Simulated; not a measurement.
# C2H9B3: molecular dynamics

Purpose: to follow the molecule's vibrations and see whether its bonds hold. The start is relaxed first. Runs: 40 steps of 4 fs under a Nosé-Hoover thermostat at 3000 K; 250 steps of 1 fs under a Langevin thermostat at 500 K. SMILES of the start: BBB(C)C.

Method: UKS PBE0-D4/6-31G.

**1. The structure to begin with**

Bond lengths: B1–B2 1.681 Å, B2–B3 1.655 Å, B3–C4 1.596 Å, B3–C5 1.619 Å, B1–H6 1.104 Å, B1–H7 1.213 Å, B2–H8 1.177 Å, C4–H9 1.037 Å, C4–H10 1.082 Å, C4–H11 1.176 Å, C5–H12 1.099 Å, C5–H13 1.068 Å, C5–H14 1.126 Å. Angles (14 of 21 angles, heavy atoms first): B1–B2–B3 120.5°, B2–B3–C4 121.7°, B2–B3–C5 120.5°, C4–B3–C5 117.5°, B1–B2–H8 122.0°, B3–B2–H8 117.4°, B2–B1–H6 123.6°, B2–B1–H7 115.7°, B3–C4–H9 111.6°, B3–C4–H10 109.4°, B3–C4–H11 102.8°, B3–C5–H12 109.2°, B3–C5–H13 109.0°, B3–C5–H14 108.4°.

Structure file:

```xyz
14

B    -1.0339    0.2541    2.2140
B    -0.9172    0.7855    0.6240
B     0.0928    0.0245   -0.4439
C     0.3032    0.5650   -1.9311
C     1.0029   -1.2270    0.0331
H    -0.4610   -0.5996    2.6161
H    -1.8034    0.8720    2.9199
H    -1.5110    1.7236    0.2341
H     0.9601   -0.0330   -2.4660
H     0.5650    1.6140   -1.8990
H    -0.7760    0.4869   -2.3929
H     0.3500   -2.0263    0.4121
H     1.5813   -1.5729   -0.7960
H     1.6343   -0.8960    0.9045
```

**2. Relaxing the start**

Input file input.yaml:

```yaml
crystal:
  periodic: [false, false, false]
  atoms:
    - { symbol: B, position_ang: [-1.0339, 0.2541, 2.214] }
    - { symbol: B, position_ang: [-0.9172, 0.7855, 0.624] }
    - { symbol: B, position_ang: [0.0928, 0.0245, -0.4439] }
    - { symbol: C, position_ang: [0.3032, 0.565, -1.9311] }
    - { symbol: C, position_ang: [1.0029, -1.227, 0.0331] }
    - { symbol: H, position_ang: [-0.461, -0.5996, 2.6161] }
    - { symbol: H, position_ang: [-1.8034, 0.872, 2.9199] }
    - { symbol: H, position_ang: [-1.511, 1.7236, 0.2341] }
    - { symbol: H, position_ang: [0.9601, -0.033, -2.466] }
    - { symbol: H, position_ang: [0.565, 1.614, -1.899] }
    - { symbol: H, position_ang: [-0.776, 0.4869, -2.3929] }
    - { symbol: H, position_ang: [0.35, -2.0263, 0.4121] }
    - { symbol: H, position_ang: [1.5813, -1.5729, -0.796] }
    - { symbol: H, position_ang: [1.6343, -0.896, 0.9045] }
magnetization:
  spin_polarized: true
basis:
  gaussian: { orbitals: "6-31G" }
hamiltonian:
  xc: pbe0
  dispersion: d4
relax:
  f_tol: 0.02
  max_steps: 40
```

The run is started by

```sh
dft run input.yaml --threads 2 --pin off --max-ram 3072MiB --backend cpu --events-out ev --progress --plain --runs-dir out
```

The log of the run (excerpt; [...] marks lines left out):

```text
Warning: RAYON_NUM_THREADS=2 ignored (pool sized by the plan → 2); use --threads N
[...]
Functional definition: PBE0
[...]
982 factors; integrals over basis functions are off by at most 2.0e-4 eV
[...]
mean field -4239.60999076 eV, -155.8027934494 hartree, gradient 1.7e-5 eV, S^2 0.000000; 2 other end points of the search recorded, 0 dependent functions left out
[...]
reference -4239.61001249 eV, -155.8027942481 hartree; 18, 18 occupied and 45, 45 virtual orbitals, 982 factors
relax step   1: F+E_penalty+E_count = -4239.81582479 eV  Δ(F+E_penalty+E_count) = +0.000e0 eV  max|allowed force component| = 3.550e0 eV/Å  Δτ_max = 0.0000 Å  (48 SCF iters, accepted)
[...]
relax step   6: F+E_penalty+E_count = -4241.03621126 eV  Δ(F+E_penalty+E_count) = -2.024e-1 eV  max|allowed force component| = 8.318e-1 eV/Å  Δτ_max = 0.1959 Å  (30 SCF iters, accepted)
[...]
relax step  11: F+E_penalty+E_count = -4241.55314016 eV  Δ(F+E_penalty+E_count) = -1.064e-1 eV  max|allowed force component| = 4.815e-1 eV/Å  Δτ_max = 0.2000 Å  (27 SCF iters, accepted)
[...]
relax step  16: F+E_penalty+E_count = -4241.73666694 eV  Δ(F+E_penalty+E_count) = -1.622e-2 eV  max|allowed force component| = 1.295e-1 eV/Å  Δτ_max = 0.0958 Å  (25 SCF iters, accepted)
[...]
relax step  20: F+E_penalty+E_count = -4241.76277872 eV  Δ(F+E_penalty+E_count) = -1.813e-3 eV  max|allowed force component| = 1.427e-1 eV/Å  Δτ_max = 0.0432 Å  (24 SCF iters, accepted)
relax step  21: F+E_penalty+E_count = -4241.76581319 eV  Δ(F+E_penalty+E_count) = -3.034e-3 eV  max|allowed force component| = 3.859e-2 eV/Å  Δτ_max = 0.0835 Å  (24 SCF iters, accepted)
```

**3. The log goes on: start relaxed**

The log, continued:

```text
relax step  22: F+E_penalty+E_count = -4241.76471499 eV  Δ(F+E_penalty+E_count) = +1.098e-3 eV  max|allowed force component| = 7.596e-2 eV/Å  Δτ_max = 0.0520 Å  (24 SCF iters, rejected (line search))
relax step  23: F+E_penalty+E_count = -4241.76647739 eV  Δ(F+E_penalty+E_count) = -6.642e-4 eV  max|allowed force component| = 1.956e-2 eV/Å  Δτ_max = 0.0254 Å  (24 SCF iters, accepted)
relax step  24: F+E_penalty+E_count = -4241.76658876 eV  Δ(F+E_penalty+E_count) = -1.114e-4 eV  max|allowed force component| = 1.451e-1 eV/Å  Δτ_max = 0.0978 Å  (24 SCF iters, accepted)
relax step  25: F+E_penalty+E_count = -4241.76771487 eV  Δ(F+E_penalty+E_count) = -1.126e-3 eV  max|allowed force component| = 2.802e-2 eV/Å  Δτ_max = 0.0169 Å  (25 SCF iters, accepted)
relax step  26: F+E_penalty+E_count = -4241.76823381 eV  Δ(F+E_penalty+E_count) = -5.189e-4 eV  max|allowed force component| = 7.373e-3 eV/Å  Δτ_max = 0.0337 Å  (23 SCF iters, accepted)
[...]
relax step  27: F+E_penalty+E_count = -4241.76762781 eV  Δ(F+E_penalty+E_count) = +6.060e-4 eV  max|allowed force component| = 1.492e-1 eV/Å  Δτ_max = 0.0992 Å  (25 SCF iters, rejected (line search))
these checks for a lower state are left out or cut short: starts, cluster_reference, orbital_swaps, neighbouring_geometries, increment
982 factors; integrals over basis functions are off by at most 2.2e-4 eV
mean field -4241.56782925 eV, -155.8747426871 hartree, gradient 1.4e-5 eV, S^2 0.000000; 0 other end points of the search recorded, 0 dependent functions left out
the calculation of the forces begins
reference -4241.56785103 eV, -155.8747434873 hartree; 18, 18 occupied and 45, 45 virtual orbitals, 982 factors
relax step  28: F+E_penalty+E_count = -4241.76868446 eV  Δ(F+E_penalty+E_count) = -4.506e-4 eV  max|allowed force component| = 2.921e-2 eV/Å  Δτ_max = 0.0478 Å  (24 SCF iters, accepted)
these checks for a lower state are left out or cut short: starts, cluster_reference, orbital_swaps, neighbouring_geometries, increment
982 factors; integrals over basis functions are off by at most 2.2e-4 eV
mean field evaluation 192: about -4241.5619 eV, gradient 3.4e-5 eV
mean field -4241.56188654 eV, -155.8745242966 hartree, gradient 3.4e-5 eV, S^2 0.000000; 0 other end points of the search recorded, 0 dependent functions left out
the calculation of the forces begins
reference -4241.56190837 eV, -155.8745250987 hartree; 18, 18 occupied and 45, 45 virtual orbitals, 982 factors
relax step  29: F+E_penalty+E_count = -4241.76270503 eV  Δ(F+E_penalty+E_count) = +5.979e-3 eV  max|allowed force component| = 2.199e-1 eV/Å  Δτ_max = 0.0976 Å  (24 SCF iters, rejected (line search))
these checks for a lower state are left out or cut short: starts, cluster_reference, orbital_swaps, neighbouring_geometries, increment
982 factors; integrals over basis functions are off by at most 2.2e-4 eV
mean field -4241.56811434 eV, -155.8747531639 hartree, gradient 1.3e-5 eV, S^2 0.000000; 0 other end points of the search recorded, 0 dependent functions left out
the calculation of the forces begins
reference -4241.56813611 eV, -155.8747539639 hartree; 18, 18 occupied and 45, 45 virtual orbitals, 982 factors
relax step  30: F+E_penalty+E_count = -4241.76904278 eV  Δ(F+E_penalty+E_count) = -3.583e-4 eV  max|allowed force component| = 1.610e-2 eV/Å  Δτ_max = 0.0233 Å  (25 SCF iters, accepted)
these checks for a lower state are left out or cut short: starts, cluster_reference, orbital_swaps, neighbouring_geometries, increment
982 factors; integrals over basis functions are off by at most 2.2e-4 eV
mean field -4241.56830126 eV, -155.8747600332 hartree, gradient 1.4e-5 eV, S^2 0.000000; 0 other end points of the search recorded, 0 dependent functions left out
the calculation of the forces begins
reference -4241.56832306 eV, -155.8747608341 hartree; 18, 18 occupied and 45, 45 virtual orbitals, 982 factors
relax step  31: F+E_penalty+E_count = -4241.76926050 eV  Δ(F+E_penalty+E_count) = -2.177e-4 eV  max|allowed force component| = 2.998e-2 eV/Å  Δτ_max = 0.0458 Å  (24 SCF iters, accepted)
these checks for a lower state are left out or cut short: starts, cluster_reference, orbital_swaps, neighbouring_geometries, increment
982 factors; integrals over basis functions are off by at most 2.2e-4 eV
mean field -4241.56838530 eV, -155.8747631214 hartree, gradient 2.5e-5 eV, S^2 0.000000; 0 other end points of the search recorded, 0 dependent functions left out
the calculation of the forces begins
reference -4241.56840710 eV, -155.8747639224 hartree; 18, 18 occupied and 45, 45 virtual orbitals, 982 factors
relax step  32: F+E_penalty+E_count = -4241.76934753 eV  Δ(F+E_penalty+E_count) = -8.703e-5 eV  max|allowed force component| = 2.320e-2 eV/Å  Δτ_max = 0.0086 Å  (22 SCF iters, accepted)
these checks for a lower state are left out or cut short: starts, cluster_reference, orbital_swaps, neighbouring_geometries, increment
982 factors; integrals over basis functions are off by at most 2.2e-4 eV
mean field -4241.56849168 eV, -155.8747670310 hartree, gradient 2.2e-5 eV, S^2 0.000000; 0 other end points of the search recorded, 0 dependent functions left out
the calculation of the forces begins
reference -4241.56851349 eV, -155.8747678322 hartree; 18, 18 occupied and 45, 45 virtual orbitals, 982 factors
relax step  33: F+E_penalty+E_count = -4241.76946633 eV  Δ(F+E_penalty+E_count) = -1.188e-4 eV  max|allowed force component| = 1.144e-2 eV/Å  Δτ_max = 0.0177 Å  (24 SCF iters, accepted)
982 factors; integrals over basis functions are off by at most 2.2e-4 eV
mean field evaluation 224: about -4241.5685 eV, gradient 7.3e-4 eV
mean field -4241.56849168 eV, -155.8747670310 hartree, gradient 2.2e-5 eV, S^2 0.000000; 1 other end points of the search recorded, 0 dependent functions left out
the calculation of the forces begins
reference -4241.56851349 eV, -155.8747678322 hartree; 18, 18 occupied and 45, 45 virtual orbitals, 982 factors
Total energy: -4241.76948813 eV, -155.8821535140 hartree
Atom 0 at    -1.525783     0.373521     1.955957 Å, force     0.000334    -0.004399    -0.000489 eV/Å
Atom 1 at    -0.319303     0.877819     0.990597 Å, force     0.006577     0.000059     0.000680 eV/Å
Atom 2 at     0.298895     0.039682    -0.305351 Å, force    -0.003289    -0.004259    -0.001206 eV/Å
Atom 3 at    -0.238485     0.295995    -1.769693 Å, force    -0.002747     0.011435    -0.001128 eV/Å
Atom 4 at     1.447274    -1.025756    -0.094364 Å, force     0.003379    -0.004837    -0.004892 eV/Å
Atom 5 at    -1.318208    -0.290100     2.938581 Å, force     0.000410     0.001280    -0.001674 eV/Å
Atom 6 at    -2.680807     0.614334     1.719657 Å, force    -0.002842     0.002240    -0.000250 eV/Å
Atom 7 at     0.197849     1.948938     1.216807 Å, force    -0.000708    -0.000794     0.000208 eV/Å
Atom 8 at    -0.211839    -0.613468    -2.384707 Å, force     0.001810    -0.001202     0.003156 eV/Å
Atom 9 at     0.456267     1.009115    -2.244921 Å, force    -0.001257    -0.006829     0.002620 eV/Å
Atom 10 at    -1.238198     0.737759    -1.831350 Å, force     0.000949    -0.001687    -0.001083 eV/Å
Atom 11 at     0.954630    -2.011387    -0.031915 Å, force    -0.000511     0.005408     0.001167 eV/Å
Atom 12 at     2.130157    -1.076439    -0.952613 Å, force    -0.001247     0.001959     0.003088 eV/Å
Atom 13 at     2.034651    -0.909215     0.822215 Å, force    -0.000859     0.001627    -0.000196 eV/Å
Dipole moment:     0.111950    -0.049977    -0.158714 e Å
```

Run time: 2.4 min. Hardware: 2 threads of Arm Neoverse N1, shared host; peak memory 0.19 GiB.

Relaxation path, one in 2:

| step | energy from step 1 (eV) | largest force component (eV/Å) |
| --- | --- | --- |
| 1 | 0.0000 | 3.5496 |
| 3 | -0.7159 | 0.3994 |
| 5 | -1.0180 | 0.8329 |
| 7 | -1.3365 | 0.7918 |
| 9 | -1.5603 | 0.5807 |
| 11 | -1.7373 | 0.4815 |
| 13 | -1.8853 | 0.2190 |
| 15 | -1.9046 | 0.1424 |
| 17 | -1.9353 | 0.2758 |
| 19 | -1.9451 | 0.1568 |
| 21 | -1.9500 | 0.0386 |
| 23 | -1.9507 | 0.0196 |
| 25 | -1.9519 | 0.0280 |
| 27x | -1.9518 | 0.1492 |
| 29x | -1.9469 | 0.2199 |
| 31 | -1.9534 | 0.0300 |
| 33 | -1.9536 | 0.0114 |

Step 1 is the start. 4 steps were tried and not accepted (14, 22, 27, 29; marked x where the table lists them).

After: Bond lengths: B1–B2 1.625 Å, B2–B3 1.663 Å, B3–C4 1.581 Å, B3–C5 1.581 Å, B1–H6 1.204 Å, B1–H7 1.203 Å, B2–H8 1.211 Å, C4–H9 1.098 Å, C4–H10 1.103 Å, C4–H11 1.095 Å, C5–H12 1.104 Å, C5–H13 1.098 Å, C5–H14 1.095 Å. Angles (14 of 21 angles, heavy atoms first): B1–B2–B3 125.6°, B2–B3–C4 120.9°, B2–B3–C5 120.4°, C4–B3–C5 118.7°, B1–B2–H8 118.7°, B3–B2–H8 115.6°, B2–B1–H6 121.9°, B2–B1–H7 122.3°, B3–C4–H9 112.1°, B3–C4–H10 106.8°, B3–C4–H11 115.3°, B3–C5–H12 106.6°, B3–C5–H13 112.2°, B3–C5–H14 115.5°.

**4. Run 1**

40 steps of 4 fs under a Nosé-Hoover thermostat at 3000 K, from the relaxed start.

Input file input.yaml:

```yaml
crystal:
  periodic: [false, false, false]
  atoms:
    - { symbol: B, position_ang: [-1.525783, 0.373521, 1.955957] }
    - { symbol: B, position_ang: [-0.319303, 0.877819, 0.990597] }
    - { symbol: B, position_ang: [0.298895, 0.039682, -0.305351] }
    - { symbol: C, position_ang: [-0.238485, 0.295995, -1.769693] }
    - { symbol: C, position_ang: [1.447274, -1.025756, -0.094364] }
    - { symbol: H, position_ang: [-1.318208, -0.2901, 2.938581] }
    - { symbol: H, position_ang: [-2.680807, 0.614334, 1.719657] }
    - { symbol: H, position_ang: [0.197849, 1.948938, 1.216807] }
    - { symbol: H, position_ang: [-0.211839, -0.613468, -2.384707] }
    - { symbol: H, position_ang: [0.456267, 1.009115, -2.244921] }
    - { symbol: H, position_ang: [-1.238198, 0.737759, -1.83135] }
    - { symbol: H, position_ang: [0.95463, -2.011387, -0.031915] }
    - { symbol: H, position_ang: [2.130157, -1.076439, -0.952613] }
    - { symbol: H, position_ang: [2.034651, -0.909215, 0.822215] }
magnetization:
  spin_polarized: true
basis:
  gaussian: { orbitals: "6-31G" }
hamiltonian:
  xc: pbe0
  dispersion: d4
md:
  timestep: 4.0
  n_steps: 40
  ensemble: nvt_nose_hoover
  temperature: 3000.0
  initial_velocities: maxwell_boltzmann
  seed: 898291
  nose_hoover: { tau: 20.0, chain_length: 5 }
```

The run is started by

```sh
dft run input.yaml --threads 2 --pin off --max-ram 3072MiB --backend cpu --events-out ev --progress --plain --runs-dir out
```

The log of the run (excerpt; [...] marks lines left out):

```text
Warning: RAYON_NUM_THREADS=2 ignored (pool sized by the plan → 2); use --threads N
[...]
Functional definition: PBE0
[...]
981 factors; integrals over basis functions are off by at most 2.2e-4 eV
[...]
mean field -4241.56850956 eV, -155.8747676880 hartree, gradient 1.4e-5 eV, S^2 0.000000; 0 other end points of the search recorded, 0 dependent functions left out
[...]
reference -4241.56853150 eV, -155.8747684943 hartree; 18, 18 occupied and 45, 45 virtual orbitals, 981 factors
md step     0: t =     0.00 fs  T =  3000.0 K  F+E_penalty+E_count = -4241.76948420 eV  E_kin = 4.653360 eV  conserved = -4237.11612424 eV  (25 SCF iters)
[...]
md step    10: t =    40.00 fs  T = 15072.0 K  F+E_penalty+E_count = -4213.52344187 eV  E_kin = 23.378410 eV  conserved = -3648.07600796 eV  (40 SCF iters, 91 dispersion substeps)
[...]
Atom 4 at     0.486238    -0.620425     1.555675 Å, force     0.894461     1.938090    -1.443744 eV/Å
Atom 5 at    -2.424954     0.940226     3.455777 Å, force     0.030168    -0.128329     0.445332 eV/Å
Atom 6 at    -1.997938    -1.058943     3.289924 Å, force    -0.368738    -1.163940     0.358856 eV/Å
Atom 7 at     3.644229     9.254781    -1.094818 Å, force    -0.000018    -0.000040     0.000008 eV/Å
Atom 8 at    -8.190731   -27.307640   -12.716706 Å, force     0.000000    -0.000000     0.000000 eV/Å
Atom 9 at    24.062906    17.467153   -33.673052 Å, force     0.000001    -0.000001     0.000000 eV/Å
Atom 10 at   -13.239571     1.485639   -21.198335 Å, force     0.000001     0.000000     0.000000 eV/Å
Atom 11 at    -6.059494    -8.424511    -1.656705 Å, force     0.000011     0.000019     0.000010 eV/Å
Atom 12 at    12.973701    -2.041807   -19.589683 Å, force    -0.000001    -0.000002     0.000002 eV/Å
Atom 13 at     8.926214    -4.420984     7.463264 Å, force    -0.000014     0.000005    -0.000007 eV/Å
Dipole moment:     0.189365     0.005899     0.094285 e Å
```

It took 3.9 min on 2 threads of Arm Neoverse N1, shared host; peak memory 0.22 GiB.

**5. What the atoms did**

The trajectory, every 2 steps (energies from step 0):

| time (fs) | T (K) | potential energy change (meV/atom) | conserved energy change (meV/atom) |
| --- | --- | --- | --- |
| 0.0 | 3000 | 0.0 | 0.00 |
| 8.0 | 58511 | 1362.9 | 10680.12 |
| 16.0 | 24706 | 1323.8 | 12169.94 |
| 24.0 | 88115 | 1937.7 | 28947.93 |
| 32.0 | 48394 | 2097.1 | 42061.93 |
| 40.0 | 15072 | 2017.6 | 42074.29 |
| 48.0 | 6726 | 2075.6 | 42081.51 |
| 56.0 | 4584 | 2002.0 | 42079.63 |
| 64.0 | 2972 | 2024.3 | 42082.96 |
| 72.0 | 2505 | 1989.0 | 42073.28 |
| 80.0 | 2047 | 2003.5 | 42074.48 |
| 88.0 | 2093 | 1982.1 | 42069.66 |
| 96.0 | 2100 | 1996.9 | 42074.13 |
| 104.0 | 2514 | 1990.3 | 42074.92 |
| 112.0 | 2955 | 2000.8 | 42076.64 |
| 120.0 | 3235 | 2033.4 | 42076.97 |
| 128.0 | 3841 | 2006.9 | 42070.76 |
| 136.0 | 3844 | 2027.1 | 42076.00 |
| 144.0 | 3873 | 1988.4 | 42068.05 |
| 152.0 | 3139 | 2011.9 | 42073.30 |
| 160.0 | 2587 | 1938.8 | 42071.97 |

time (fs), T (K) and a bar:
```
      0.0       3000 
      8.0      58511 ###################
     12.0      38709 ############
     20.0      38216 ############
     28.0      92208 ##############################
     36.0      24607 ########
     40.0      15072 ####
     48.0       6726 ##
     56.0       4584 #
     64.0       2972 
     68.0       2733 
     76.0       2140 
     84.0       2180 
     92.0       1992 
     96.0       2100 
    104.0       2514 
    112.0       2955 
    120.0       3235 
    124.0       3412 
    132.0       3952 #
    140.0       3933 #
    148.0       3510 #
    152.0       3139 
    160.0       2587
```

Bonds that form or break, judged by distance (formed within 1.15 times the sum of covalent radii and held on average over 12 fs, broken when stretched by half; pairs already stretched at the start don't count as bonds):

| time (fs) | bond | event |
| --- | --- | --- |
| 8.0 | C5–H12 | breaks |
| 8.0 | C5–H13 | breaks |
| 12.0 | C5–H14 | breaks |
| 20.0 | B2–C5 | forms |
| 20.0 | B2–H8 | breaks |
| 24.0 | C4–H9 | breaks |
| 28.0 | C4–H10 | breaks |
| 32.0 | C4–H11 | breaks |
| 40.0 | B2–C4 | forms |

On run 1: The run blows up, reaching 92208 K, so it describes no real motion.

**6. Run 2**

250 steps of 1 fs under a Langevin thermostat at 500 K, from the relaxed start.

input.yaml, as its differences from that of step 4:

```diff
@@ -25,8 +25,8 @@
 md:
-  timestep: 4.0
-  n_steps: 40
-  ensemble: nvt_nose_hoover
-  temperature: 3000.0
+  timestep: 1.0
+  n_steps: 250
+  ensemble: nvt_langevin
+  temperature: 500.0
   initial_velocities: maxwell_boltzmann
-  seed: 898291
-  nose_hoover: { tau: 20.0, chain_length: 5 }
+  seed: 621054
+  friction: 0.01
```

The run is started by

```sh
dft run input.yaml --threads 2 --pin off --max-ram 3072MiB --backend cpu --events-out ev --progress --plain --runs-dir out
```

The log of the run (excerpt; [...] marks lines left out):

```text
Warning: RAYON_NUM_THREADS=2 ignored (pool sized by the plan → 2); use --threads N
[...]
Functional definition: PBE0
[...]
981 factors; integrals over basis functions are off by at most 2.2e-4 eV
[...]
mean field -4241.56850956 eV, -155.8747676880 hartree, gradient 1.4e-5 eV, S^2 0.000000; 0 other end points of the search recorded, 0 dependent functions left out
[...]
reference -4241.56853150 eV, -155.8747684943 hartree; 18, 18 occupied and 45, 45 virtual orbitals, 981 factors
md step     0: t =     0.00 fs  T =   464.3 K  F+E_penalty+E_count = -4241.76948420 eV  E_kin = 0.840190 eV  (25 SCF iters)
[...]
md step    18: t =    18.00 fs  T =   228.9 K  F+E_penalty+E_count = -4241.36529943 eV  E_kin = 0.414184 eV  (25 SCF iters, 3 dispersion substeps)
[...]
md step    36: t =    36.00 fs  T =   353.6 K  F+E_penalty+E_count = -4241.31943945 eV  E_kin = 0.639833 eV  (26 SCF iters, 3 dispersion substeps)
[...]
md step    54: t =    54.00 fs  T =   257.4 K  F+E_penalty+E_count = -4241.15789435 eV  E_kin = 0.465858 eV  (25 SCF iters, 3 dispersion substeps)
[...]
md step    72: t =    72.00 fs  T =   336.5 K  F+E_penalty+E_count = -4241.21229717 eV  E_kin = 0.608972 eV  (26 SCF iters, 3 dispersion substeps)
md step    73: t =    73.00 fs  T =   369.2 K  F+E_penalty+E_count = -4241.21990428 eV  E_kin = 0.668191 eV  (26 SCF iters, 3 dispersion substeps)
```

**7. The output, continued: dynamics from the start**

The log, continued (excerpt; [...] marks lines left out):

```text
md step    74: t =    74.00 fs  T =   365.4 K  F+E_penalty+E_count = -4241.26860221 eV  E_kin = 0.661215 eV  (25 SCF iters, 3 dispersion substeps)
[...]
md step    99: t =    99.00 fs  T =   364.4 K  F+E_penalty+E_count = -4240.96504779 eV  E_kin = 0.659480 eV  (26 SCF iters, 3 dispersion substeps)
[...]
md step   124: t =   124.00 fs  T =   447.0 K  F+E_penalty+E_count = -4240.94431572 eV  E_kin = 0.808988 eV  (26 SCF iters, 3 dispersion substeps)
[...]
md step   149: t =   149.00 fs  T =   485.3 K  F+E_penalty+E_count = -4240.89480778 eV  E_kin = 0.878200 eV  (25 SCF iters, 5 dispersion substeps)
[...]
md step   173: t =   173.00 fs  T =   782.5 K  F+E_penalty+E_count = -4241.15916408 eV  E_kin = 1.416091 eV  (26 SCF iters, 5 dispersion substeps)
md step   174: t =   174.00 fs  T =   775.4 K  F+E_penalty+E_count = -4241.09128291 eV  E_kin = 1.403131 eV  (25 SCF iters, 5 dispersion substeps)
```

[end of part 1 of 2]
